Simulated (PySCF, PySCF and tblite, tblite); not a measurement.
# CH₁₁B₂NSi₂: a path driven as rotation about a bond, and NMR exchange

Aim: the barrier and rate of rotation about a bond in CH₁₁B₂NSi₂ (`B[SiH2]N([SiH3])BC`), and what it does to NMR lines.

Computed with tblite 0.8.0 (tight binding) and PySCF 2.14.0 (DFT, with response routines of our own); each step states its level. Atoms count from 0 throughout.

## Step 1: The starting structure

17 atoms, charge 0, multiplicity 1; geometry from: force field or distance geometry start.

Bonds of the start (Å): B0–H6 1.18, B0–H7 1.19, B0–Si1 1.94, B4–C5 1.59, B4–H13 1.17, C5–H14 1.10, C5–H15 1.12, C5–H16 1.11, N2–B4 1.53, N2–Si3 1.78, Si1–H8 1.48, Si1–H9 1.47, Si1–N2 1.78, Si3–H10 1.48, Si3–H11 1.47, Si3–H12 1.46.

## Step 2: GFN2-xTB relaxation, start minimum

Job settings and geometry (Å):

```
{"job": {"xc": "GFN2-xTB", "basis": "xTB", "kind": "relax"}, "charge": 0, "multiplicity": 1}
B      2.186300     1.554300    -0.403700
Si     1.597000    -0.162000     0.272400
N     -0.025400    -0.563600    -0.338500
Si    -0.416300    -2.235700     0.135900
B     -1.042700     0.357500     0.348800
C     -1.951400     1.321900    -0.537400
H      2.252900     1.736000    -1.571900
H      2.435200     2.439800     0.350100
H      1.598300    -0.140100     1.754800
H      2.557100    -1.186400    -0.167000
H     -0.346100    -2.380300     1.606700
H     -1.774100    -2.595300    -0.308000
H      0.540700    -3.164600    -0.468200
H     -1.141300     0.374500     1.518600
H     -2.569900     0.726500    -1.225800
H     -2.610400     1.919500     0.139800
H     -1.296800     2.010000    -1.116700
```

The run is started by

```
> OMP_NUM_THREADS=1 python ens_run.py task.json out
```

One launch serves the whole session.

Output:

```text
step      E/eV     max force
  0    -451.80084    2.224
  1    -451.93471    1.439
  2    -452.02562    0.849
  3    -452.05378    0.576
  4    -452.09224    0.397
  5    -452.10788    0.493
  6    -452.14602    0.426
  7    -452.16296    0.345
  8    -452.17907    0.285
  9    -452.19295    0.325
 10    -452.20919    0.313
 11    -452.22548    0.324
 12    -452.24124    0.326
 13    -452.25666    0.275
 14    -452.27367    0.408
 15    -452.29082    0.356
 16    -452.30579    0.289
 17    -452.31969    0.328
 18    -452.33352    0.337
 19    -452.34554    0.292
 20    -452.35389    0.289
 21    -452.35944    0.192
 22    -452.36478    0.172
 23    -452.37062    0.216
 24    -452.37661    0.247
 25    -452.38174    0.227
 26    -452.38540    0.120
 27    -452.38821    0.115
 28    -452.39088    0.144
 29    -452.39365    0.153
 30    -452.39647    0.119
 31    -452.39911    0.114
 32    -452.40146    0.105
 33    -452.40352    0.127
 34    -452.40521    0.115
 35    -452.40669    0.082
 36    -452.40819    0.110
 37    -452.40982    0.139
 38    -452.41155    0.115
 39    -452.41284    0.080
 40    -452.41365    0.072
 41    -452.41466    0.091
 42    -452.41589    0.091
 43    -452.41740    0.093
 44    -452.41912    0.101
 45    -452.42111    0.109
 46    -452.42331    0.141
 47    -452.42563    0.130
 48    -452.42777    0.098
 49    -452.42933    0.096
 50    -452.43053    0.085
 51    -452.43181    0.095
 52    -452.43316    0.095
 53    -452.43448    0.074
 54    -452.43566    0.084
 55    -452.43665    0.077
 56    -452.43754    0.064
 57    -452.43852    0.070
 58    -452.43963    0.059
 59    -452.44077    0.081
 60    -452.44181    0.084
 61    -452.44284    0.088
 62    -452.44424    0.116
 63    -452.44666    0.166
 64    -452.45096    0.217
 65    -452.45758    0.231
 66    -452.46462    0.258
 67    -452.47328    0.290
 68    -452.48049    0.405
 69    -452.49399    0.550
 70    -452.50703    0.417
 71    -452.52983    0.231
 72    -452.54519    0.278
 73    -452.55331    0.281
 74    -452.56420    0.278
 75    -452.58321    0.267
 76    -452.60154    0.333
 77    -452.61920    0.341
 78    -452.63786    0.333
 79    -452.65174    0.337
 80    -452.66864    0.518
 81    -452.69076    0.504
 82    -452.72960    0.398
 83    -452.75508    0.405
 84    -452.79839    0.516
 85    -452.82327    0.637
 86    -452.85317    0.622
 87    -452.88028    0.381
 88    -452.89642    0.310
 89    -452.90539    0.363
 90    -452.92105    0.255
 91    -452.93398    0.239
 92    -452.95357    0.269
 93    -452.97188    0.332
 94    -452.98861    0.342
 95    -453.00695    0.356
 96    -453.02285    0.308
 97    -453.04078    0.268
 98    -453.05117    0.273
 99    -453.06105    0.196
100    -453.07050    0.212
101    -453.07826    0.202
102    -453.08260    0.128
103    -453.08513    0.117
104    -453.08793    0.132
105    -453.09133    0.133
106    -453.09535    0.139
107    -453.09862    0.114
108    -453.10057    0.064
109    -453.10145    0.080
110    -453.10194    0.062
111    -453.10229    0.033
112    -453.10252    0.031
113    -453.10267    0.030
114    -453.10280    0.025
115    -453.10291    0.022
116    -453.10304    0.023
117    -453.10320    0.027
118    -453.10336    0.033
119    -453.10349    0.024
120    -453.10362    0.027
121    -453.10380    0.034
122    -453.10403    0.041
123    -453.10424    0.041
124    -453.10438    0.023
125    -453.10446    0.023
126    -453.10453    0.028
127    -453.10464    0.030
128    -453.10479    0.033
129    -453.10497    0.037
130    -453.10514    0.028
131    -453.10528    0.027
132    -453.10542    0.027
133    -453.10559    0.040
134    -453.10578    0.048
135    -453.10595    0.032
136    -453.10607    0.022
137    -453.10617    0.023
138    -453.10628    0.028
139    -453.10642    0.036
140    -453.10657    0.028
141    -453.10671    0.032
142    -453.10684    0.033
143    -453.10698    0.029
144    -453.10711    0.030
145    -453.10720    0.018
146    -453.10725    0.015
147    -453.10729    0.015
148    -453.10732    0.014
149    -453.10736    0.013
150    -453.10740    0.014
151    -453.10744    0.017
152    -453.10749    0.019
153    -453.10754    0.020
154    -453.10758    0.015
155    -453.10763    0.012
156    -453.10767    0.014
157    -453.10771    0.014
158    -453.10775    0.015
159    -453.10780    0.016
160    -453.10786    0.018
161    -453.10794    0.023
162    -453.10808    0.037
163    -453.10829    0.046
164    -453.10857    0.059
165    -453.10885    0.055
166    -453.10909    0.039
167    -453.10930    0.043
168    -453.10949    0.035
169    -453.10977    0.041
170    -453.11004    0.043
171    -453.11033    0.064
172    -453.11068    0.069
173    -453.11106    0.050
174    -453.11130    0.064
175    -453.11162    0.037
176    -453.11180    0.034
177    -453.11199    0.040
178    -453.11223    0.033
179    -453.11238    0.023
180    -453.11250    0.024
181    -453.11262    0.030
182    -453.11272    0.034
183    -453.11283    0.031
184    -453.11293    0.021
185    -453.11299    0.017
186    -453.11302    0.014
187    -453.11306    0.014
188    -453.11309    0.013
189    -453.11312    0.011
190    -453.11314    0.009
191    -453.11316    0.008
192    -453.11317    0.010
193    -453.11318    0.010
194    -453.11319    0.008
195    -453.11320    0.006
196    -453.11320    0.005
197    -453.11320    0.005
198    -453.11321    0.004
199    -453.11321    0.005
200    -453.11321    0.004
201    -453.11321    0.004
202    -453.11321    0.004
203    -453.11321    0.002
```

Relaxing gained 1.312 eV and moved the atoms by 0.95 Å on average (rms).

## Step 3: Relaxed scan, rotation

Job settings and geometry (Å):

```
{"job": {"xc": "GFN2-xTB", "basis": "xTB", "coordinate": [["t", [5, 4, 2, 1], 0.25], ["t", [5, 4, 2, 3], 0.25], ["t", [13, 4, 2, 1], 0.25], ["t", [13, 4, 2, 3], 0.25]], "kind": "drive"}, "charge": 0, "multiplicity": 1}
B      1.364881     1.753090    -0.450397
Si     1.461585    -0.120752     0.103661
N     -0.211526    -0.761279     0.202314
Si    -0.366762    -2.449488     0.650946
B     -1.318550     0.046978    -0.062789
C     -1.190679     1.571449    -0.469090
H      1.604523     2.046845    -1.566479
H      1.556401     2.607394     0.338781
H      2.015939    -0.439498     1.439194
H      2.136330    -1.090654    -0.788479
H      0.249164    -2.619156     1.968183
H     -1.786263    -2.791233     0.698404
H      0.322296    -3.246166    -0.366000
H     -2.403089    -0.403039     0.014443
H     -1.635020     1.776114    -1.442906
H     -1.675263     2.229172     0.252257
H     -0.130965     1.902253    -0.531955
```

Output:

```text
point  coordinate     E/eV
  0    -75.400     -453.08437
  1    -60.900     -453.00035
  2    -46.300     -452.86773
  3    -31.400     -452.70068
  4    -16.100     -452.53625
  5     -0.100     -452.45088
  6     15.800     -452.48557
  7     31.100     -452.58635
  8     46.100     -452.70618
  9     61.000     -452.88275
 10     75.700     -453.07826
 11     90.000     -453.10724
```

The highest point is number 5, 14.6 kcal/mol above the first.

## Step 4: Nudged elastic band, leg 1

The job, as its differences from that of step 3:

```diff
@@ -1,2 +1,2 @@
-{"job": {"xc": "GFN2-xTB", "basis": "xTB", "coordinate": [["t", [5, 4, 2, 1], 0.25], ["t", [5, 4, 2, 3], 0.25], ["t", [13, 4, 2, 1], 0.25], ["t", [13, 4, 2, 3], 0.25]], "kind": "drive"}, "charge": 0, "multiplicity": 1}
+{"job": {"xc": "GFN2-xTB", "basis": "xTB", "kind": "neb"}, "charge": 0, "multiplicity": 1}
 B      1.364881     1.753090    -0.450397
```

Output:

```text
image   E - E0 / eV
  0       0.0000
  1       0.2260
  2       0.6608
  3       0.4842
  4       0.2306
  5       0.0194
  6      -0.0018
```

The highest point is number 2, 15.2 kcal/mol above the first.

## Step 5: Saddle search, leg 1

Job settings and geometry (Å):

```
{"job": {"xc": "GFN2-xTB", "basis": "xTB", "kind": "saddle"}, "charge": 0, "multiplicity": 1}
B      1.624355     1.676635    -0.327068
Si     1.659766    -0.095824     0.508614
N     -0.012161    -0.636457     0.451623
Si    -0.485065    -2.271988     0.147086
B     -0.997562     0.401461     0.590793
C     -1.483086     1.182045    -0.695042
H      1.859460     1.839389    -1.462365
H      1.366547     2.634586     0.295198
H      2.093409    -0.175721     1.926025
H      2.409647    -1.182062    -0.150937
H      0.061042    -3.150036     1.185339
H     -1.951067    -2.308619     0.154031
H      0.011366    -2.680193    -1.174387
H     -1.410594     0.667528     1.661250
H     -1.877027     0.486964    -1.436242
H     -2.239559     1.940120    -0.505464
H     -0.629473     1.672172    -1.168455
```

Output:

```text
step      E/eV     max force
  0    -452.45239   0.0366
  1    -452.45265   0.0315
  2    -452.45329   0.0948
  3    -452.45312   0.0124
  4    -452.45396   0.0232
  5    -452.45478   0.0409
  6    -452.45588   0.0506
  7    -452.45687   0.0211
  8    -452.45747   0.0798
  9    -452.45731   0.0450
 10    -452.45711   0.0092
 11    -452.45736   0.0051
 12    -452.45777   0.0083
 13    -452.45810   0.0209
 14    -452.45849   0.0265
 15    -452.45896   0.0235
 16    -452.45949   0.0254
 17    -452.45998   0.0389
 18    -452.46063   0.0423
 19    -452.46120   0.0315
 20    -452.46196   0.0477
 21    -452.46271   0.0474
 22    -452.46359   0.0692
 23    -452.46362   0.0889
 24    -452.46394   0.1650
 25    -452.46444   0.0256
 26    -452.46499   0.0112
 27    -452.46529   0.0757
 28    -452.46524   0.0104
 29    -452.46557   0.0210
 30    -452.46593   0.0269
 31    -452.46630   0.0196
 32    -452.46670   0.0464
 33    -452.46650   0.0103
 34    -452.46674   0.0153
 35    -452.46698   0.0196
 36    -452.46724   0.0137
 37    -452.46754   0.0305
 38    -452.46789   0.0345
 39    -452.46814   0.0224
 40    -452.46819   0.0927
 41    -452.46833   0.0139
 42    -452.46851   0.0220
 43    -452.46870   0.0260
 44    -452.46888   0.0244
 45    -452.46908   0.0122
 46    -452.46922   0.0374
 47    -452.46918   0.0091
 48    -452.46925   0.0155
 49    -452.46930   0.0234
 50    -452.46932   0.0132
 51    -452.46934   0.0184
 52    -452.46936   0.0101
 53    -452.46937   0.0051
 54    -452.46937   0.0014
lowest wavenumbers (cm-1): -152.7 11.8 34.0 68.4 105.4 130.0
```

Point group C1; 1 imaginary mode, 153i cm⁻¹, carried by H13, C5, B4, H14. Steps downhill from it reached both ends.

## Step 6: Saddle search, other pyramid

Job settings and geometry (Å):

```
{"job": {"xc": "GFN2-xTB", "basis": "xTB", "kind": "saddle"}, "charge": 0, "multiplicity": 1}
B     -2.528813    -1.913926     0.734059
Si    -0.652085    -2.218296     0.277546
N      0.028756    -0.598885     0.298065
Si     1.711761    -0.288016     0.038319
B     -0.886531     0.504370     0.412891
C     -1.562498     1.137314    -0.866024
H     -2.905921    -1.904447     1.841127
H     -3.326747    -1.680845    -0.089166
H     -0.345179    -2.805453    -1.048721
H      0.193222    -3.000502     1.205788
H      2.040161    -0.309677    -1.394670
H      2.007295     1.041097     0.583725
H      2.454662    -1.331505     0.744142
H     -1.151792     0.934439     1.479809
H     -1.187651     0.730254    -1.802033
H     -2.638576     0.963857    -0.837695
H     -1.434573     2.219145    -0.887758
```

Output:

```text
step      E/eV     max force
  0    -452.47056   0.0970
  1    -452.47418   0.0971
  2    -452.47537   0.0595
  3    -452.47456   0.2692
  4    -452.47605   0.0265
  5    -452.47659   0.0099
  6    -452.47751   0.0428
  7    -452.47706   0.0095
  8    -452.47758   0.0316
  9    -452.47729   0.0087
 10    -452.47753   0.0202
 11    -452.47783   0.0111
 12    -452.47812   0.0238
 13    -452.47831   0.0291
 14    -452.47838   0.0110
 15    -452.47794   0.1292
 16    -452.47846   0.0040
lowest wavenumbers (cm-1): -169.7 36.4 58.9 66.4 98.9 129.9
```

Point group C1; 1 imaginary mode, 170i cm⁻¹, carried by H13, B4, C5, H14. Steps downhill from it reached both ends.

## Step 7: Shieldings, start: PBE0/pcSseg-1

Job settings and geometry (Å):

```
{"job": {"kind": "nmr", "xc": "PBE0", "basis": "pcSseg-1", "pop": false}, "charge": 0, "multiplicity": 1}
B      1.364881     1.753090    -0.450397
Si     1.461585    -0.120752     0.103661
N     -0.211526    -0.761279     0.202314
Si    -0.366762    -2.449488     0.650946
B     -1.318550     0.046978    -0.062789
C     -1.190679     1.571449    -0.469090
H      1.604523     2.046845    -1.566479
H      1.556401     2.607394     0.338781
H      2.015939    -0.439498     1.439194
H      2.136330    -1.090654    -0.788479
H      0.249164    -2.619156     1.968183
H     -1.786263    -2.791233     0.698404
H      0.322296    -3.246166    -0.366000
H     -2.403089    -0.403039     0.014443
H     -1.635020     1.776114    -1.442906
H     -1.675263     2.229172     0.252257
H     -0.130965     1.902253    -0.531955
```

Output:

```text
coarse grid: 14392 points
cycle   1  E = -727.6299417908  dE =  2.887e-01  |g| = 4.338e-01  |ddm| = 3.572e+00
cycle   2  E = -727.5928746881  dE =  3.707e-02  |g| = 6.021e-01  |ddm| = 8.312e-01
cycle   3  E = -727.6735182039  dE = -8.064e-02  |g| = 9.664e-02  |ddm| = 5.367e-01
cycle   4  E = -727.6755641772  dE = -2.046e-03  |g| = 2.621e-02  |ddm| = 9.593e-02
cycle   5  E = -727.6757344261  dE = -1.702e-04  |g| = 8.584e-03  |ddm| = 3.296e-02
cycle   6  E = -727.6757562110  dE = -2.178e-05  |g| = 1.467e-03  |ddm| = 9.890e-03
cycle   7  E = -727.6757568487  dE = -6.377e-07  |g| = 3.816e-04  |ddm| = 2.138e-03
final grid: 127560 points
cycle   8  E = -727.7046506693  dE = -3.406e-05  |g| = 6.599e-03  |ddm| = 2.602e-02
cycle   9  E = -727.7046440637  dE =  6.606e-06  |g| = 8.625e-03  |ddm| = 1.359e-02
cycle  10  E = -727.7046616953  dE = -1.763e-05  |g| = 1.310e-03  |ddm| = 7.718e-03
cycle  11  E = -727.7046620963  dE = -4.010e-07  |g| = 2.632e-04  |ddm| = 1.149e-03
cycle  12  E = -727.7046621120  dE = -1.569e-08  |g| = 6.819e-05  |ddm| = 2.900e-04
cycle  13  E = -727.7046621133  dE = -1.334e-09  |g| = 2.137e-05  |ddm| = 8.064e-05
cycle  14  E = -727.7046621135  dE = -1.401e-10  |g| = 3.198e-06  |ddm| = 2.806e-05
converged SCF energy = -727.7046621135

GIAO shielding tensors (ppm)
atom      isotropic    diamagn.    paramagn.     s11        s22        s33       span
  0 B       59.886     198.496    -138.611     -6.177     25.985    159.849    166.025
  1 Si     391.123     881.444    -490.321    359.932    369.515    443.922     83.990
  2 N      138.897     331.304    -192.407     24.806    152.703    239.180    214.374
  3 Si     387.451     879.564    -492.113    332.314    363.805    466.233    133.919
  4 B       55.652     195.068    -139.416     18.921     39.778    108.257     89.335
  5 C      142.477     257.951    -115.475    102.327    144.495    180.608     78.281
  6 H       25.229      30.148      -4.919     19.259     26.351     30.078     10.820
  7 H       25.215      30.111      -4.896     19.296     26.328     30.020     10.724
  8 H       26.794      30.424      -3.630     23.616     25.087     31.678      8.062
  9 H       26.790      30.411      -3.621     23.651     25.140     31.579      7.929
 10 H       26.780      28.998      -2.218     23.382     25.258     31.699      8.317
 11 H       26.671      28.888      -2.216     23.335     25.453     31.227      7.892
 12 H       26.776      29.013      -2.237     23.371     25.240     31.718      8.347
 13 H       26.355      31.409      -5.055     25.116     25.980     27.968      2.852
 14 H       29.272      30.765      -1.494     25.547     27.769     34.499      8.952
 15 H       29.291      30.798      -1.506     25.609     27.771     34.493      8.884
 16 H       41.906      38.024       3.882     40.464     42.325     42.929      2.465
```

Wall time 15 s (1 thread of AMD EPYC 9R45, shared host); peak memory 0.8 GiB.

Key values: HOMO -8.13 eV, LUMO -1.87 eV; dipole 1.09 D.

## Step 8: Shieldings: PBE0/pcSseg-1

Job settings and geometry (Å):

```
{"job": {"kind": "nmr", "xc": "PBE0", "basis": "pcSseg-1", "pop": false}, "charge": 0, "multiplicity": 1}
B     -2.493031    -1.976192     0.906317
Si    -0.683961    -2.213231     0.201484
N     -0.006316    -0.597160     0.339794
Si     1.677263    -0.243895     0.145626
B     -0.942554     0.494659     0.350109
C     -1.510466     1.109000    -0.988282
H     -2.741079    -2.115284     2.040825
H     -3.375431    -1.631844     0.219031
H     -0.544044    -2.660003    -1.207799
H      0.274809    -3.066439     0.931566
H      2.051941    -0.131684    -1.272843
H      1.936680     1.038951     0.808275
H      2.408569    -1.338739     0.779772
H     -1.277774     0.947098     1.387663
H     -1.247323     0.534874    -1.873557
H     -2.594341     1.211451    -0.956234
H     -1.117450     2.117361    -1.122342
```

Output:

```text
coarse grid: 14392 points
cycle   1  E = -727.5785099042  dE =  2.281e-01  |g| = 5.249e-01  |ddm| = 3.573e+00
cycle   2  E = -727.5140779090  dE =  6.443e-02  |g| = 7.416e-01  |ddm| = 1.308e+00
cycle   3  E = -727.6396479803  dE = -1.256e-01  |g| = 1.045e-01  |ddm| = 9.227e-01
cycle   4  E = -727.6420146730  dE = -2.367e-03  |g| = 2.965e-02  |ddm| = 1.258e-01
cycle   5  E = -727.6422297199  dE = -2.150e-04  |g| = 5.370e-03  |ddm| = 2.986e-02
cycle   6  E = -727.6422366223  dE = -6.902e-06  |g| = 7.214e-04  |ddm| = 7.092e-03
final grid: 127560 points
cycle   7  E = -727.6704592681  dE = -3.022e-05  |g| = 7.239e-03  |ddm| = 2.293e-02
cycle   8  E = -727.6704505732  dE =  8.695e-06  |g| = 9.589e-03  |ddm| = 1.709e-02
cycle   9  E = -727.6704720810  dE = -2.151e-05  |g| = 1.314e-03  |ddm| = 1.034e-02
cycle  10  E = -727.6704724728  dE = -3.918e-07  |g| = 2.250e-04  |ddm| = 1.354e-03
cycle  11  E = -727.6704724844  dE = -1.154e-08  |g| = 4.176e-05  |ddm| = 2.512e-04
cycle  12  E = -727.6704724850  dE = -5.759e-10  |g| = 1.023e-05  |ddm| = 6.625e-05
converged SCF energy = -727.6704724850

GIAO shielding tensors (ppm)
atom      isotropic    diamagn.    paramagn.     s11        s22        s33       span
  0 B      -14.607     199.309    -213.916   -132.521    -65.371    154.071    286.592
  1 Si     413.920     880.642    -466.722    361.734    434.797    445.228     83.494
  2 N      191.709     333.900    -142.191    131.584    175.264    268.279    136.695
  3 Si     417.212     881.141    -463.929    360.908    416.657    474.071    113.163
  4 B       22.213     193.505    -171.292    -51.748     11.863    106.525    158.273
  5 C      167.195     255.680     -88.485    135.256    175.802    190.526     55.270
  6 H       21.246      29.647      -8.401      8.450     26.268     29.021     20.571
  7 H       21.245      30.125      -8.880      7.343     26.051     30.341     22.997
  8 H       26.460      29.368      -2.908     22.955     24.983     31.440      8.485
  9 H       26.577      29.434      -2.856     23.526     25.025     31.181      7.656
 10 H       26.866      30.410      -3.544     23.113     25.296     32.189      9.076
 11 H       27.114      30.459      -3.344     23.864     25.276     32.203      8.339
 12 H       26.836      30.220      -3.384     23.641     25.441     31.425      7.785
 13 H       25.067      32.023      -6.956     23.189     25.656     26.356      3.167
 14 H       30.751      33.387      -2.636     27.691     30.966     33.597      5.907
 15 H       30.588      30.597      -0.009     27.555     28.689     35.519      7.965
 16 H       31.122      31.293      -0.171     27.523     29.370     36.474      8.950
```

It took 14 s on 1 thread of AMD EPYC 9R45, shared host; peak memory 0.81 GiB.

In short: HOMO -6.71 eV, LUMO -2.91 eV; dipole 0.65 D.

[end of part 1 of 2]
